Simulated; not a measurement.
# LiPaO2 (NaFeO2 type): equation of state

An exercise on one series of results from a longer session: the logs are not shown, and one member is left open.

Program: an electronic-structure code. Level of theory: DFT PBEsol, scalar-relativistic, plane waves, PAW. These are calculated values, not measurements.

### The starting structure

Symmetry: R-3m, No. 166, trigonal system. The conventional cell has a = 3.649 Å, b = 3.649 Å, c = 20.304 Å, α = 90.00°, β = 90.00°, γ = 120.00°. Li (site symmetry -3m) is surrounded by 6 O at 3.34 Å and 6 Li at 3.65 Å. Around Pa (site symmetry -3m) lie 6 O at 2.25 Å. O (site symmetry 3m) is surrounded by 3 Pa at 2.25 Å.

As a file:

```xyz
4
Lattice="1.8244 1.0533 6.7681 -1.8244 1.0533 6.7681 0.0000 -2.1066 6.7681" Properties=species:S:1:pos:R:3 pbc="T T T"
Li    0.0000    0.0000   10.1521
Pa    0.0000    0.0000    0.0000
O     0.0000    0.0000    5.9766
O     0.0000    0.0000   14.3277
```

This cell comes from an earlier session at PBEsol: 19.509 Å³/atom at 0.04 GPa, on a 10×10×10 mesh.

Volume factors to run: 0.980, 1.020, 0.960, 1.040.

Set-up of the first run:

input.yaml reads:

```yaml
crystal:
  lattice:
    - [1.8121646815, 1.0462537668, 6.7226664719]
    - [-1.8121646815, 1.0462537668, 6.7226664719]
    - [0.0, -2.0925075332, 6.7226664719]
  atoms:
    - { symbol: Li, position: [0.5, 0.5, 0.5] }
    - { symbol: Pa, position: [0.0, 0.0, 0.0], spin: 0.48 }
    - { symbol: O, position: [0.2943504546, 0.2943504546, 0.2943504546] }
    - { symbol: O, position: [0.7056495454, 0.7056495454, 0.7056495454] }
basis:
  ecutwfc: 420
  ecutrho_ratio: 4
kpoints:
  mp_grid: { grid: [10, 10, 10] }
hamiltonian:
  xc: pbesol
scf:
  occupations: { method: gaussian, width: 0.05 }
output:
  forces: true
  stress: true
  eigenvalues: true
  populations: true
magnetization:
  spin_polarized: true
relax:
  f_tol: 0.01
  max_steps: 40
  cell: { stress_tol: 0.1, fix: [volume] }
```

Launch:

```
> dft run input.yaml --threads 4 --pin off --max-ram 4096MiB --backend cpu --events-out ev --progress --plain --runs-dir out
```

Among the steps run: Scaling the volume by 0.980; Scaling the volume by 1.020; Scaling the volume by 0.960; At 1.040 of the relaxed volume.

One table of the session follows, with a row left open; its other results are not shown here.

```
volume (Å³/atom)  energy (meV/atom)  pressure (GPa)  moment of atom 2 (μB)
          18.729               1.01            0.55                   0.41
          19.119               0.23            0.28                   0.43
          19.509               0.00            0.04                   0.44
          19.899                  ?               ?                      ?
          20.290               1.00           -0.42                   0.47
```

**Question.** Estimate the row for volume (Å³/atom) = 19.899.

Worked estimate for «energy (meV/atom)». A straight line through the neighbours (19.509, 0.00) and (20.290, 1.00) gives 0.00 + (1.00 − 0.00) × (19.899 − 19.509) / (20.290 − 19.509) = 0.50; a parabola fitted to 3 rows on both sides gives 0.26.

As computed: energy (meV/atom): 0.29; pressure (GPa): -0.27; moment of atom 2 (μB): 0.46. In «energy (meV/atom)» the line misses by +0.21 and the parabola by -0.03.

volume (Å³/atom), energy (meV/atom) and a bar:
```
    18.73        1.0 ##############################
    19.12        0.2 #######
    19.51        0.0 
    19.90        0.3 #########
    20.29        1.0 ##############################
```

Limits of these values: No U or exact exchange acts on the open f shell of Pa, so the metal found here may be the functional's error. Spin–orbit coupling is left out, though the cell holds Pa; in elements this heavy it can shift levels and gaps by tenths of an eV. Warnings in the runs' records: given moment on shells, stability check not made.

Run times: 5 of the runs behind this (inputs of 4 atoms) took 47 to 74 s of wall time each (median 62 s), on 4 threads of Arm Neoverse N1. The hosts were shared, and the program was a development build.
